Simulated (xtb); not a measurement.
**C5H10O2 (pivalic acid) at GFN2-xTB**

What is the vertical singlet–triplet gap of C5H10O2 (pivalic acid) at GFN2-xTB? 

The calculation is run with xtb 6.7.1 later snapshot.

10 further runs of the same task are left out: 10 set aside as unsound or not needed.

### 1 The system as given

C5H10O2 has 17 atoms, charge 0, and is taken as a singlet. As SMILES, `CC(C)(C)C(=O)O`. The shape is that of a GFN2-xTB optimisation. This is one conformer, not always the lowest.

Bond lengths: C1–C2 1.533 Å, C2–C3 1.528 Å, C2–C4 1.532 Å, C2–C5 1.521 Å, C5–O6 1.201 Å, C5–O7 1.341 Å, C1–H8 1.088 Å, C1–H9 1.088 Å, C1–H10 1.087 Å, C3–H11 1.087 Å, C3–H12 1.087 Å, C3–H13 1.087 Å, C4–H14 1.088 Å, C4–H15 1.087 Å, C4–H16 1.088 Å, O7–H17 0.970 Å. Some angles: C1–C2–C3 110.5°, C1–C2–C4 110.1°, C1–C2–C5 108.3°, C3–C2–C4 110.4°, C3–C2–C5 109.2°, C4–C2–C5 108.3°, C2–C5–O6 125.8°, C2–C5–O7 112.4°, O6–C5–O7 121.8°, C2–C1–H8 109.7°.

### 2 Energy and forces at GFN2-xTB

input.inp

```
$chrg 0
$spin 0
$end
```

start.xyz

```xyz
17
C5H10O2
C      0.95749000    -0.21563000     1.17188000
C      0.05228000    -0.11637000    -0.06136000
C      0.70625000    -0.80098000    -1.26024000
C     -1.31213000    -0.74695000     0.23627000
C     -0.16013000     1.35580000    -0.37976000
O      0.13816000     1.90234000    -1.40730000
O     -0.73568000     2.02020000     0.63332000
H      1.12047000    -1.26101000     1.42343000
H      1.92212000     0.24689000     0.97379000
H      0.49945000     0.28238000     2.02244000
H      0.07204000    -0.71369000    -2.13877000
H      0.86931000    -1.85398000    -1.04588000
H      1.66121000    -0.33474000    -1.48783000
H     -1.18587000    -1.80119000     0.47208000
H     -1.78349000    -0.25309000     1.08220000
H     -1.96782000    -0.66239000    -0.62770000
H     -0.85367000     2.95241000     0.39342000
```

The run is started by

```sh
$ xtb --grad -I input.inp --gfn 2 -- start.xyz > out.txt
```

The log of the run, shortened:

```text
* xtb version 6.7.1
[...]
          :  # basis functions                  38          :
[...]
          :  # electrons                        42          :
[...]
          :  Hamiltonian                  GFN2-xTB          :
[...]
          :  net charge                          0          :
          :  unpaired electrons                  0          :
[...]
   *** convergence criteria satisfied after 10 iterations ***
[...]
         ::                     SUMMARY                     ::
         :::::::::::::::::::::::::::::::::::::::::::::::::::::
         :: total energy             -23.956953184508 Eh    ::
         :: gradient norm              0.000612135642 Eh/a0 ::
         :: HOMO-LUMO gap              4.852659577970 eV    ::
         ::.................................................::
         :: SCC energy               -24.233642343357 Eh    ::
         :: -> isotropic ES            0.050428495970 Eh    ::
         :: -> anisotropic ES          0.003593541338 Eh    ::
         :: -> anisotropic XC          0.005724017168 Eh    ::
         :: -> dispersion             -0.010817245501 Eh    ::
         :: repulsion energy           0.276689158849 Eh    ::
         :: add. restraining           0.000000000000 Eh    ::
         :: total charge              -0.000000000000 e     ::
         :::::::::::::::::::::::::::::::::::::::::::::::::::::
[...]
        21        2.0000           -0.4110747             -11.1859 (HOMO)
        22                         -0.2327428              -6.3333 (LUMO)
[...]
     #   Z          covCN         q      C6AA      α(0)
     1   6          3.761    -0.110    22.643     6.783
     2   6          3.900     0.008    20.389     6.419
     3   6          3.761    -0.112    22.686     6.790
     4   6          3.761    -0.110    22.642     6.783
     5   6          2.701     0.357    20.937     7.489
     6   8          0.856    -0.409    21.860     6.269
     7   8          1.659    -0.378    20.431     6.102
     8   1          0.925     0.048     2.340     2.392
     9   1          0.925     0.041     2.433     2.439
    10   1          0.925     0.052     2.295     2.369
    11   1          0.925     0.050     2.321     2.382
    12   1          0.925     0.044     2.400     2.423
    13   1          0.925     0.050     2.318     2.381
    14   1          0.925     0.048     2.341     2.393
[...]
     #   Z sym  total        # sym  WBO       # sym  WBO       # sym  WBO
 ---------------------------------------------------------------------------
     1   6      3.994 --     9      0.986    10      0.984     8      0.983
                             2      0.982
     2   6      3.991 --     3      1.000     4      0.982     1      0.982
                             5      0.946
     3   6      3.994 --     2      1.000    12      0.986    11      0.985
                            13      0.985
     4   6      3.994 --    16      0.986    15      0.984    14      0.983
                             2      0.982
     5   6      3.904 --     6      1.775     7      1.128     2      0.946
     6   8      2.042 --     5      1.775     7      0.171
     7   8      2.196 --     5      1.128    17      0.868     6      0.171
     8   1      0.998 --     1      0.983
     9   1      0.998 --     1      0.986
[...]
molecular dipole:
                 x           y           z       tot (Debye)
 q only:       -0.190      -0.373       0.671
   full:       -0.240      -0.236       0.714       2.006
molecular quadrupole (traceless):
[...]
          | TOTAL ENERGY              -23.956953184508 Eh   |
          | GRADIENT NORM               0.000612135642 Eh/α |
          | HOMO-LUMO GAP               4.852659577970 eV   |
           -------------------------------------------------
[...]
```

Standard error:

```text
normal termination of xtb
```

It took 0.026 s on 1 thread of Arm Neoverse V2, shared host.

### 3 The triplet at the same level

.CHRG

```
0
```

.UHF

```
2
```

coord

```
$coord angs
     0.9574900    -0.2156300     1.1718800  C
     0.0522800    -0.1163700    -0.0613600  C
     0.7062500    -0.8009800    -1.2602400  C
    -1.3121300    -0.7469500     0.2362700  C
    -0.1601300     1.3558000    -0.3797600  C
     0.1381600     1.9023400    -1.4073000  O
    -0.7356800     2.0202000     0.6333200  O
     1.1204700    -1.2610100     1.4234300  H
     1.9221200     0.2468900     0.9737900  H
     0.4994500     0.2823800     2.0224400  H
     0.0720400    -0.7136900    -2.1387700  H
     0.8693100    -1.8539800    -1.0458800  H
     1.6612100    -0.3347400    -1.4878300  H
    -1.1858700    -1.8011900     0.4720800  H
    -1.7834900    -0.2530900     1.0822000  H
    -1.9678200    -0.6623900    -0.6277000  H
    -0.8536700     2.9524100     0.3934200  H
$end
```

The run is started by

```sh
$ xtb coord --grad | tee coord.out
```

The log of the run, shortened:

```text
* xtb version 6.7.1
[...]
          :  # basis functions                  38          :
[...]
          :  # electrons                        42          :
[...]
          :  Hamiltonian                  GFN2-xTB          :
[...]
          :  net charge                          0          :
          :  unpaired electrons                  2          :
[...]
   *** convergence criteria satisfied after 11 iterations ***
[...]
         ::                     SUMMARY                     ::
         :::::::::::::::::::::::::::::::::::::::::::::::::::::
         :: total energy             -23.761665473750 Eh    ::
         :: gradient norm              0.190151497690 Eh/a0 ::
         :: HOMO-LUMO gap              6.791794869031 eV    ::
         ::.................................................::
         :: SCC energy               -24.038354632599 Eh    ::
         :: -> isotropic ES            0.044543252511 Eh    ::
         :: -> anisotropic ES         -0.000072210315 Eh    ::
         :: -> anisotropic XC          0.003597407137 Eh    ::
         :: -> dispersion             -0.010690499874 Eh    ::
         :: repulsion energy           0.276689158849 Eh    ::
         :: add. restraining           0.000000000000 Eh    ::
         :: total charge               0.000000000018 e     ::
         :::::::::::::::::::::::::::::::::::::::::::::::::::::
[...]
        22        1.0000           -0.1903780              -5.1804 (HOMO)
        23                          0.0592158               1.6113 (LUMO)
[...]
molecular dipole:
                 x           y           z       tot (Debye)
 q only:       -0.057      -0.903       0.648
   full:       -0.077      -0.844       0.663       2.735
molecular quadrupole (traceless):
[...]
          | TOTAL ENERGY              -23.761665473750 Eh   |
          | GRADIENT NORM               0.190151497690 Eh/α |
          | HOMO-LUMO GAP               6.791794869031 eV   |
           -------------------------------------------------
[...]
```

Standard error:

```text
normal termination of xtb
```

Run time: 0.022 s. Hardware: 1 thread of Arm Neoverse V2, shared host.

### 4 Summary of results

Level: GFN2-xTB.

| quantity | value |
| --- | --- |
| singlet: total energy | -23.95695 Eh |
| singlet: dipole moment | 2.01 D |
| singlet: HOMO energy | -11.19 eV |
| singlet: LUMO energy | -6.33 eV |
| singlet: HOMO–LUMO gap | 4.85 eV |
| singlet: dispersion energy | -28.40 kJ/mol |
| singlet: largest force on an atom | 0.019 eV/Å |
| singlet: mean polarisability (D4 model) | 69.5 bohr³ |
| triplet: total energy | -23.76167 Eh |
| triplet: dipole moment | 2.73 D |
| triplet: HOMO energy (partly filled) | -5.18 eV |
| triplet: LUMO energy | 1.61 eV |
| triplet: dispersion energy | -28.07 kJ/mol |
| triplet: largest force on an atom | 7.547 eV/Å |
| triplet: mean polarisability (D4 model) | 69.2 bohr³ |
| vertical energy of the triplet above the singlet | 5.314 eV |

The method runs without spin polarisation, so open shells lack the exchange term that lowers high spin: such gaps come out too high and can have the wrong sign. At this shape the triplet lies 5.31 eV (123 kcal/mol) above the singlet.
